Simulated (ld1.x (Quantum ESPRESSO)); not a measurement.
**Sm: generating and testing a TM potential**

Do these settings give a usable potential? It is generated, then checked for transferability, scattering, ghosts and hardness.

Method: ld1.x (Quantum ESPRESSO) 7.5, LDA (PW92), scalar-relativistic.

## (1) Starting point

The settings as typed:

- element: samarium (Sm, Z = 62)
- type: norm-conserving Troullier–Martins (Kleinman–Bylander form)
- frozen core: [Xe]
- valence charge: 8
- reference configuration: 4f6 5d0 6s2 6p0
- partial waves: 6s (bound): rc 2.80 bohr; 5d (bound, empty): rc 2.50 bohr; 4f (bound): rc 1.20 bohr; 6p (bound, empty): rc 3.60 bohr
- local potential: the p channel
- core correction: Bessel-smoothed model core, default radius (core density twice the valence density)

The nodes and maxima of the atom's own shells, from an earlier all-electron run, set the scale for the radii.

All-electron outer shells of the reference configuration (LDA (PW92), scalar-relativistic, ld1.x):

| shell | level (eV) | outermost node (bohr) | outermost maximum (bohr) |
| --- | --- | --- | --- |
| 5s | -43.39 | 0.69 | 1.27 |
| 5p | -23.32 | 0.74 | 1.43 |
| 6s | -3.72 | 1.70 | 3.62 |
| 4f | -2.67 | – | 0.61 |
| 5d | -1.83 | 0.84 | 2.19 |
| 6p | -1.25 | 2.06 | 4.94 |

## (2) Generating the potential

Sm.in reads:

```
 &input
   title='Sm', zed=62., rel=1, dft='PW', iswitch=3,
   config='[Xe] 4f6 5d0 6s2 6p0',
   nld=4, rlderiv=3.90, eminld=-2.0, emaxld=5.0, deld=0.02
 /
 &inputp
   pseudotype=2, tm=.true., lloc=1,
   nlcc=.true., new_core_ps=.true.,
   file_pseudopw='Sm.UPF', file_wfcaegen='ae.wfc', file_wfcncgen='nc.wfc', file_beta='beta', file_chi='chi'
 /
4
6S  1  0   2.00   0.00  2.80  2.80  0.0
5D  3  2   0.00   0.00  2.50  2.50  0.0
4F  4  3   6.00   0.00  1.20  1.20  0.0
6P  2  1   0.00   0.00  3.60  3.60  0.0
 &test
   configts(1)='4f6 5d0 6s2 6p0'
 /
```

Started as:

```sh
$ ld1.x < Sm.in > Sm.out
```

Output in Sm.out (without the banner and most projector matrices):

```text
     Program LD1 v.7.5
     --------------------------- All-electron run ----------------------------

     Sm
     scalar relativistic calculation

     atomic number is 62.00
     dft =PW   lsd =0 sic =0 latt =0  beta=0.20 tr2=1.0E-14
     Exchange-correlation= PW
                           (   1   4   0   0   0   0   0)
     mesh =1259 r(mesh) =  99.27220 a.u. xmin = -7.00 dx = 0.01250
     1 Ry =  13.60569312 eV, c = 137.03599908

     n l     nl                  e(Ry)          e(Ha)          e(eV)
     1 0     1S 1( 2.00)     -3427.6027     -1713.8014    -46634.9109
     2 0     2S 1( 2.00)      -560.1818      -280.0909     -7621.6614
     2 1     2P 1( 6.00)      -499.9238      -249.9619     -6801.8101
     3 0     3S 1( 2.00)      -122.6938       -61.3469     -1669.3342
     3 1     3P 1( 6.00)      -103.8567       -51.9284     -1413.0428
     4 0     4S 1( 2.00)       -24.3427       -12.1714      -331.1996
     4 1     4P 1( 6.00)       -18.1484        -9.0742      -246.9209
     3 2     3D 1(10.00)       -78.2968       -39.1484     -1065.2823
     5 0     5S 1( 2.00)        -3.1893        -1.5947       -43.3931
     5 1     5P 1( 6.00)        -1.7142        -0.8571       -23.3234
     4 2     4D 1(10.00)        -9.4573        -4.7287      -128.6736
     4 3     4F 1( 6.00)        -0.1960        -0.0980        -2.6673
     5 2     5D 1( 0.00)        -0.1347        -0.0674        -1.8328
     6 0     6S 1( 2.00)        -0.2735        -0.1368        -3.7214
     6 1     6P 1( 0.00)        -0.0922        -0.0461        -1.2550

     final scf error:  6.2E-15 reached in  29 iterations

     Etot =  -20839.994721 Ry,  -10419.997361 Ha, -283542.572859 eV

     Ekin =   22272.829290 Ry,   11136.414645 Ha,  303037.280302 eV
     Encl =  -50748.692257 Ry,  -25374.346129 Ha, -690471.133245 eV
     Eh   =    8091.892247 Ry,    4045.946123 Ha,  110095.802692 eV
     Exc  =    -456.024001 Ry,    -228.012000 Ha,   -6204.522608 eV

     normalization and overlap integrals

     s(1S/1S) =  1.000000  <r> =   0.0228  <r2> =    0.0007  r(max) =   0.0144
     s(2S/2S) =  1.000000  <r> =   0.0971  <r2> =    0.0111  r(max) =   0.0819
     s(2P/2P) =  1.000000  <r> =   0.0855  <r2> =    0.0089  r(max) =   0.0662
     s(3S/3S) =  1.000000  <r> =   0.2552  <r2> =    0.0744  r(max) =   0.2341
     s(3P/3P) =  1.000000  <r> =   0.2535  <r2> =    0.0745  r(max) =   0.2283
     s(4S/4S) =  1.000000  <r> =   0.5794  <r2> =    0.3791  r(max) =   0.5408
     s(4P/4P) =  1.000000  <r> =   0.6136  <r2> =    0.4284  r(max) =   0.5615
     s(3D/3D) =  1.000000  <r> =   0.2311  <r2> =    0.0628  r(max) =   0.1869
     s(5S/5S) =  1.000000  <r> =   1.4085  <r2> =    2.2350  r(max) =   1.2654
     s(5P/5P) =  1.000000  <r> =   1.6629  <r2> =    3.1514  r(max) =   1.4339
     s(4D/4D) =  1.000000  <r> =   0.6710  <r2> =    0.5229  r(max) =   0.5903
     s(4F/4F) =  1.000001  <r> =   1.0180  <r2> =    1.4665  r(max) =   0.6129
     s(5D/5D) =  1.000000  <r> =   3.2915  <r2> =   13.5869  r(max) =   2.1932
     s(6S/6S) =  1.000000  <r> =   4.2610  <r2> =   20.6451  r(max) =   3.6160
     s(6P/6P) =  1.000000  <r> =   5.9583  <r2> =   40.7716  r(max) =   4.9425

     ------------------------ End of All-electron run ------------------------

     --------------------- Generating NC pseudopotential ---------------------

      Generating local pot.: lloc=1, matching radius rcloc =   3.6000

      Computing core charge for nlcc:

       r > 2.55 : true rho core
      Core charge pseudized with two Bessel functions
      Integrated core pseudo-charge :   8.60

      Wfc   6S  rcut= 2.781  Using Troullier-Martins method

      Wfc   5D  rcut= 2.516  Using Troullier-Martins method

      Wfc   4F  rcut= 1.189  Using Troullier-Martins method

     ------------------- End of pseudopotential generation -------------------

     [... the all-electron block is printed once more ...]


     Computing logarithmic derivative in   3.92213
     Computing logarithmic derivative in   3.92213
     Computing the partial wave expansion
     R is outside the sphere for l=    0 j= 0.00
       no projector for channel:   1
     R is outside the sphere for l=    2 j= 0.00
     R is outside the sphere for l=    3 j= 0.00

     ---------------------- Testing the pseudopotential ----------------------

     Sm
     scalar relativistic calculation

     atomic number is 62.00   valence charge is  8.00
     dft =PW   lsd =0 sic =0 latt =0  beta=0.20 tr2=1.0E-14
     mesh =1259 r(mesh) =  99.27220 xmin = -7.00 dx = 0.01250

     n l     nl             e AE (Ry)        e PS (Ry)    De AE-PS (Ry)
     4 3     4F   1( 6.00)       -0.19604       -0.19601       -0.00003
     3 2     5D   1( 0.00)       -0.13471       -0.13471       -0.00000
     1 0     6S   1( 2.00)       -0.27352       -0.27352       -0.00000
     2 1     6P   1( 0.00)       -0.09224       -0.09224        0.00000

     eps = 6.0E-15  iter =  9

     Etot =  -20839.994721 Ry,  -10419.997361 Ha, -283542.572859 eV
     Etotps =   -48.689471 Ry,     -24.344735 Ha,    -662.453998 eV

     Ekin =     156.725359 Ry,      78.362679 Ha,    2132.357136 eV
     Encl =     -79.510461 Ry,     -39.755230 Ha,   -1081.794929 eV
     Ehrt =      40.274463 Ry,      20.137231 Ha,     547.961979 eV
     Ecxc =     -19.753733 Ry,      -9.876867 Ha,    -268.763231 eV
     (Ecc =      -8.196647 Ry,      -4.098323 Ha,    -111.521060 eV)
     Epseu=    -146.425098 Ry,     -73.212549 Ha,   -1992.214953 eV

     ---------------------- End of pseudopotential test ----------------------
```

Run time: 2.2 s. Hardware: 1 thread of Neoverse-V2, shared host. (Generation and the later configuration tests together.)

All-electron and pseudo partial waves u(r) = r·R(r), from the program's wave files:

```tsv
r (bohr)	5d AE	5d PS
0.180	0.1319	0.0022
0.360	-0.1398	0.0170
0.540	-0.2255	0.0531
0.720	-0.1114	0.1133
0.900	0.0614	0.1930
1.080	0.2221	0.2824
1.260	0.3488	0.3695
1.440	0.4400	0.4442
1.620	0.5012	0.5008
1.800	0.5388	0.5381
1.980	0.5587	0.5584
2.160	0.5657	0.5657
2.340	0.5635	0.5635
2.520	0.5549	0.5549
2.700	0.5419	0.5419
2.880	0.5261	0.5261
3.060	0.5084	0.5084
3.240	0.4896	0.4896
3.420	0.4703	0.4703
3.600	0.4506	0.4506
3.780	0.4310	0.4310
3.960	0.4115	0.4115
4.140	0.3922	0.3922
4.320	0.3734	0.3734
4.500	0.3550	0.3550
4.680	0.3371	0.3371
```

## (3) Testing the new file in other configurations

Sm.test.in reads:

```
 &input
   title='Sm', zed=62., rel=1, dft='PW', iswitch=2,
   config='[Xe] 4f6 5d0 6s2 6p0'
 /
 &test
   file_pseudo='Sm.UPF', nconf=10,
   configts(1)='4f6 5d0 6s2 6p0',
   configts(2)='4f6 5d0 6s1 6p0',
   configts(3)='4f6 5d0 6s0 6p0',
   configts(4)='4f5 5d0 6s0 6p0',
   configts(5)='4f6 5d0 6s1 6p1',
   configts(6)='4f6 5d0 6s0 6p1',
   configts(7)='4f4 5d0 6s0 6p0',
   configts(8)='4f6 5d0 6s0 6p2',
   configts(9)='4f6 5d0 6s2 6p0', lsdts(9)=1,
   configts(10)='4f6 5d0 6s1 6p0', lsdts(10)=1
 /
```

Started as:

```sh
$ ld1.x < Sm.test.in > Sm.test.out
```

Sm.test.out, the pseudopotential blocks, each with the warnings that came before it:

```text
     ---------------------- Testing the pseudopotential ----------------------

     Sm
     scalar relativistic calculation

     atomic number is 62.00   valence charge is  8.00
     dft =PW   lsd =0 sic =0 latt =0  beta=0.20 tr2=1.0E-14
     mesh =1259 r(mesh) =  99.27220 xmin = -7.00 dx = 0.01250

     n l     nl             e AE (Ry)        e PS (Ry)    De AE-PS (Ry)
     4 3     4F   1( 6.00)       -0.19604       -0.19601       -0.00003
     3 2     5D   1( 0.00)       -0.13471       -0.13471       -0.00000
     1 0     6S   1( 2.00)       -0.27352       -0.27352       -0.00000
     2 1     6P   1( 0.00)       -0.09224       -0.09224        0.00000

     eps = 6.4E-16  iter =  8

     Etot =  -20839.994721 Ry,  -10419.997360 Ha, -283542.572858 eV
     Etotps =   -48.689471 Ry,     -24.344735 Ha,    -662.453997 eV

     Ekin =     156.725360 Ry,      78.362680 Ha,    2132.357148 eV
     Encl =     -79.510461 Ry,     -39.755230 Ha,   -1081.794930 eV
     Ehrt =      40.274463 Ry,      20.137231 Ha,     547.961980 eV
     Ecxc =     -19.753733 Ry,      -9.876867 Ha,    -268.763231 eV
     (Ecc =      -8.196647 Ry,      -4.098323 Ha,    -111.521060 eV)
     Epseu=    -146.425099 Ry,     -73.212550 Ha,   -1992.214964 eV

     ---------------------- End of pseudopotential test ----------------------

     ---------------------- Testing the pseudopotential ----------------------

     Sm
     [...]
     n l     nl             e AE (Ry)        e PS (Ry)    De AE-PS (Ry)
     4 3     4F   1( 6.00)       -0.64991       -0.66586        0.01595  !
     3 2     5D   1( 0.00)       -0.54655       -0.55444        0.00789  !
     1 0     6S   1( 1.00)       -0.63774       -0.64120        0.00346
     2 1     6P   1( 0.00)       -0.40041       -0.40403        0.00362

     eps = 5.2E-15  iter = 11

     Etot =  -20839.543001 Ry,  -10419.771500 Ha, -283536.426893 eV
     Etotps =   -48.235817 Ry,     -24.117909 Ha,    -656.281725 eV
     dEtot_ae =       0.451720 Ry
     dEtot_ps =       0.453654 Ry,   Delta E=      -0.001934 Ry

     [...]
     ---------------------- End of pseudopotential test ----------------------

     BEWARE! Errors in PS-KS equations
     Warning: n=4, l=3 expected 0 nodes, found 1
     ---------------------- Testing the pseudopotential ----------------------

     Sm
     [...]
     n l     nl             e AE (Ry)        e PS (Ry)    De AE-PS (Ry)
     4 3     4F   1( 6.00)       -1.17610       -1.19793        0.02183  !
     3 2     5D   1( 0.00)       -1.01256       -1.02492        0.01236  !
     1 0     6S   1( 0.00)       -1.01339       -1.01635        0.00296
     2 1     6P   1( 0.00)       -0.71104       -0.72979        0.01875  !

     eps = 9.0E-15  iter =  9

     Etot =  -20838.713284 Ry,  -10419.356642 Ha, -283525.138017 eV
     Etotps =   -47.402116 Ry,     -23.701058 Ha,    -644.938638 eV
     dEtot_ae =       1.281437 Ry
     dEtot_ps =       1.287355 Ry,   Delta E=      -0.005918 Ry

     [...]
     ---------------------- End of pseudopotential test ----------------------

     BEWARE! Errors in PS-KS equations
     Warning: n=1, l=0 expected 0 nodes, found 1
     ---------------------- Testing the pseudopotential ----------------------

     Sm
     [...]
     n l     nl             e AE (Ry)        e PS (Ry)    De AE-PS (Ry)
     4 3     4F   1( 5.00)       -2.40753       -2.76732        0.35980  !
     3 2     5D   1( 0.00)       -1.80996       -1.89469        0.08472  !
     1 0     6S   1( 0.00)       -1.61237       -1.66182        0.04945  !
     2 1     6P   1( 0.00)       -1.22549       -1.38070        0.15521  !

     eps = 1.5E-16  iter =  8

     Etot =  -20836.937715 Ry,  -10418.468857 Ha, -283500.980170 eV
     Etotps =   -45.440769 Ry,     -22.720384 Ha,    -618.253153 eV
     dEtot_ae =       3.057006 Ry
     dEtot_ps =       3.248702 Ry,   Delta E=      -0.191696 Ry

     [...]
     ---------------------- End of pseudopotential test ----------------------

     BEWARE! Errors in PS-KS equations
     ---------------------- Testing the pseudopotential ----------------------

     Sm
     [...]
     n l     nl             e AE (Ry)        e PS (Ry)    De AE-PS (Ry)
     4 3     4F   1( 6.00)       -0.29082       -0.30178        0.01096  !
     3 2     5D   1( 0.00)       -0.20779       -0.21131        0.00352
     1 0     6S   1( 1.00)       -0.32821       -0.32919        0.00097
     2 1     6P   1( 1.00)       -0.13527       -0.13539        0.00013

     eps = 2.2E-15  iter = 17

     Etot =  -20839.808033 Ry,  -10419.904016 Ha, -283540.032833 eV
     Etotps =   -48.502157 Ry,     -24.251078 Ha,    -659.905460 eV
     dEtot_ae =       0.186688 Ry
     dEtot_ps =       0.187314 Ry,   Delta E=      -0.000626 Ry

     [...]
     ---------------------- End of pseudopotential test ----------------------

     ---------------------- Testing the pseudopotential ----------------------

     Sm
     [...]
     n l     nl             e AE (Ry)        e PS (Ry)    De AE-PS (Ry)
     4 3     4F   1( 6.00)       -0.73826       -0.74781        0.00955  !
     3 2     5D   1( 0.00)       -0.61506       -0.61721        0.00215
     1 0     6S   1( 0.00)       -0.68765       -0.68579       -0.00186
     2 1     6P   1( 1.00)       -0.44692       -0.44726        0.00033

     eps = 6.1E-15  iter = 16

     Etot =  -20839.304570 Ry,  -10419.652285 Ha, -283533.182871 eV
     Etotps =   -47.998326 Ry,     -23.999163 Ha,    -653.050499 eV
     dEtot_ae =       0.690151 Ry
     dEtot_ps =       0.691144 Ry,   Delta E=      -0.000993 Ry

     [...]
     ---------------------- End of pseudopotential test ----------------------

     BEWARE! Errors in PS-KS equations
     Warning: n=2, l=1 expected 0 nodes, found 1
     Warning: n=3, l=2 expected 0 nodes, found 1
     ---------------------- Testing the pseudopotential ----------------------

     Sm
     [...]
     n l     nl             e AE (Ry)        e PS (Ry)    De AE-PS (Ry)
     4 3     4F   1( 4.00)       -3.83842       -4.52547        0.68705  !
     3 2     5D   1( 0.00)       -2.72038       -2.87056        0.15017  !
     1 0     6S   1( 0.00)       -2.28962       -2.28962        0.00000
     2 1     6P   1( 0.00)       -1.82467       -2.37169        0.54703  !

     eps = 8.7E-17  iter =  8

     Etot =  -20833.826292 Ry,  -10416.913146 Ha, -283458.647113 eV
     Etotps =   -41.806202 Ry,     -20.903101 Ha,    -568.802351 eV
     dEtot_ae =       6.168429 Ry
     dEtot_ps =       6.883269 Ry,   Delta E=      -0.714840 Ry

     [...]
     ---------------------- End of pseudopotential test ----------------------

     ---------------------- Testing the pseudopotential ----------------------

     Sm
     [...]
     n l     nl             e AE (Ry)        e PS (Ry)    De AE-PS (Ry)
     4 3     4F   1( 6.00)       -0.37732       -0.39004        0.01272  !
     3 2     5D   1( 0.00)       -0.27311       -0.27608        0.00296
     1 0     6S   1( 0.00)       -0.37401       -0.37346       -0.00055
     2 1     6P   1( 2.00)       -0.16888       -0.16832       -0.00056

     eps = 4.6E-15  iter = 18

     Etot =  -20839.608951 Ry,  -10419.804476 Ha, -283537.324197 eV
     Etotps =   -48.302445 Ry,     -24.151222 Ha,    -657.188239 eV
     dEtot_ae =       0.385769 Ry
     dEtot_ps =       0.387026 Ry,   Delta E=      -0.001257 Ry

     [...]
     ---------------------- End of pseudopotential test ----------------------

     BEWARE! Errors in PS-KS equations
     ---------------------- Testing the pseudopotential ----------------------

     Sm
     [...]
     n l     nl             e AE (Ry)        e PS (Ry)    De AE-PS (Ry)
     4 3     4F   1( 6.00)       -0.27991       -0.27991        0.00000
     3 2     5D   1( 0.00)       -0.15078       -0.15078        0.00000
     1 0     6S   1( 1.00)       -0.28025       -0.27902       -0.00123
     2 1     6P   1( 0.00)       -0.09521       -0.02856       -0.06665  !
     4 3     4F   2( 0.00)       -0.00373       -0.00373        0.00000
     3 2     5D   2( 0.00)       -0.10895       -0.10895        0.00000
     1 0     6S   2( 1.00)       -0.26252       -0.25678       -0.00574  !
     2 1     6P   2( 0.00)       -0.08830       -0.02649       -0.06181  !

     eps = 4.4E-23  iter =  4

     Etot =  -20840.414682 Ry,  -10420.207341 Ha, -283548.286718 eV
     Etotps =   -10.411880 Ry,      -5.205940 Ha,    -141.660850 eV
     dEtot_ae =      -0.419961 Ry
     dEtot_ps =      38.277590 Ry,   Delta E=     -38.697551 Ry

     [...]
     ---------------------- End of pseudopotential test ----------------------

     BEWARE! Errors in PS-KS equations
     ---------------------- Testing the pseudopotential ----------------------

     Sm
     [...]
     n l     nl             e AE (Ry)        e PS (Ry)    De AE-PS (Ry)
     4 3     4F   1( 6.00)       -0.73548       -0.83900        0.10352  !
     3 2     5D   1( 0.00)       -0.57528       -0.58100        0.00572  !
     1 0     6S   1( 1.00)       -0.66294       -0.66414        0.00120
     2 1     6P   1( 0.00)       -0.41891       -0.42141        0.00250
     4 3     4F   2( 0.00)       -0.45177       -0.15287       -0.29890  !
     3 2     5D   2( 0.00)       -0.48758       -0.48169       -0.00589  !
     1 0     6S   2( 0.00)       -0.58637       -0.58831        0.00195
     2 1     6P   2( 0.00)       -0.36005       -0.36470        0.00464

     eps = 2.5E-15  iter = 15

     Etot =  -20839.989850 Ry,  -10419.994925 Ha, -283542.506584 eV
     Etotps =   -49.273953 Ry,     -24.636977 Ha,    -670.406284 eV
     dEtot_ae =       0.004871 Ry
     dEtot_ps =      -0.584482 Ry,   Delta E=       0.589353 Ry

     [...]
     ---------------------- End of pseudopotential test ----------------------
```


Energies count from the reference configuration 4f6 5d0 6s2 6p0; the error is all-electron less pseudo.

```tsv
valence configuration	charge	ΔE all-electron (eV)	error AE − PS (meV)
4f6 5d0 6s1 6p0	+1	6.146	-26
4f6 5d0 6s0 6p1	+1	9.390	-14
4f6 5d0 6s0 6p2	0	5.249	-17
```

## (4) Scattering by logarithmic derivatives

Taken from the files of the generation run. The phase is arctan(r·u′/u) with u = r·R, unwrapped, with energies in Ry. A pole is an energy at which the radial function vanishes at the test radius. The pseudo phase is shifted by a multiple of π to meet the all-electron one at the reference energy. Levels narrower than the energy grid can be missing from the poles. The last column is the largest difference on the grid between −1 and +1 Ry.

| channel | radius (bohr) | reference (Ry) | poles AE | poles PS | window around the reference with phases within 0.05 rad (Ry) | largest difference near zero (rad) |
| --- | --- | --- | --- | --- | --- | --- |
| s | 3.92 | -0.27 | 0.67, 4.75 | -1.06, 0.90, 4.27 | -0.6 to 0.9 | 0.072 |
| p | 3.92 | -0.09 | -1.69, 1.43 | 0.90, 3.00 | -1.5 to 0.1 | 0.130 |
| d | 3.92 | -0.13 | 0.15, 2.90 | 0.18, 4.21 | below 0.5 | 0.165 |
| f | 3.92 | -0.20 | -0.18, 1.94 | -0.18, 3.41 | -0.2 to 0.0 | 1.131 |

Phases (rad) along the scan:

```tsv
E (Ry)	f AE	f PS	d AE	d PS
-2.00	1.405	1.408	1.385	1.387
-1.52	1.386	1.391	1.354	1.358
-1.04	1.358	1.366	1.299	1.305
-0.56	1.308	1.326	1.139	1.151
-0.08	-1.855	-1.817	-1.121	-1.119
0.40	-2.096	-1.949	-1.723	-1.684
0.88	-3.349	-2.218	-2.013	-1.848
1.36	-4.476	-3.301	-3.500	-2.156
1.84	-4.686	-4.289	-4.446	-3.467
2.32	-4.802	-4.535	-4.620	-4.339
2.80	-4.963	-4.637	-4.700	-4.540
3.28	-5.870	-4.699	-4.758	-4.625
3.76	-7.537	-4.748	-4.820	-4.676
4.24	-7.736	-4.803	-4.925	-4.715
4.72	-7.811	-4.891	-5.307	-4.749
```

## (5) Cutoff and ghost test in a Bessel basis

This step uses the generator's waves and projectors in a separate script. Basis: spherical Bessel functions vanishing at 20 bohr, q² up to the cutoff; potential fixed at the reference.

All-electron valence levels (Ry): 6s -0.2735, 5d -0.1347, 4f -0.1960, 6p -0.0922. The lowest levels of each channel (Ry) by cutoff; the last column sums, over occupied levels, occupation times the distance from the level at 400 Ry. A positive value at high cutoff is not a bound level.

```tsv
cutoff (Ry)	s #1	s #2	d #1	f #1	p #1	Σ f·Δε (mRy)
8	-1.0428	-0.2712	-0.1000	0.0943	-0.0919	1746.2
25	-1.0863	-0.2733	-0.1347	0.0943	-0.0922	1741.9
50	-1.0908	-0.2735	-0.1347	0.0943	-0.0922	1741.5
100	-1.0909	-0.2735	-0.1347	0.0943	-0.0922	1741.3
180	-1.0910	-0.2735	-0.1347	-0.1432	-0.0922	316.6
260	-1.0910	-0.2735	-0.1347	-0.1956	-0.0922	2.0
400	-1.0910	-0.2735	-0.1347	-0.1960	-0.0922	0.0
```

The sum stays within 10 mRy from 260 Ry and within 1 mRy only somewhere over 300 Ry. The sum leaves out empty levels, which can need more. Ghost test: ghost state, bound below the all-electron valence or empty levels of the same l: s at -14.8 eV.

## (6) Summary of results

```
                                                quantity                                            value
               cutoffs for 10 and 1 mRy, occupied levels                           260 Ry and over 300 Ry
                                            bound ghosts                                   s at -14.84 eV
                            largest test error (AE − PS)  -26 meV, for 4f6 5d0 6s1 6p0 (6 tests unsolved)
largest phase difference near zero energy, channels read                                        1.131 rad
```

What this shows: It has a bound ghost (s), a state that the atom doesn't have, and that rules the file out. The worst unpolarised test, 4f6 5d0 6s1 6p0, is off by 26 meV on 6.1 eV; by total energies transferability rates as fair where solved. Of the tests 6 gave no usable energy difference, which is a warning in itself. It counts as very hard, with 260 Ry needed at the looser tolerance. The tighter tolerance needs over 300 Ry, and converged work needs a cutoff nearer that. The slowest occupied level is 4f: taken alone it needs 260 Ry to come within 1 mRy, against 15 Ry for 6s. Near zero energy the largest phase difference among the channels read is 1.13 rad, in the f channel. The pseudo curves have a pole with no partner nearby in the atom's: s at -1.06 Ry.
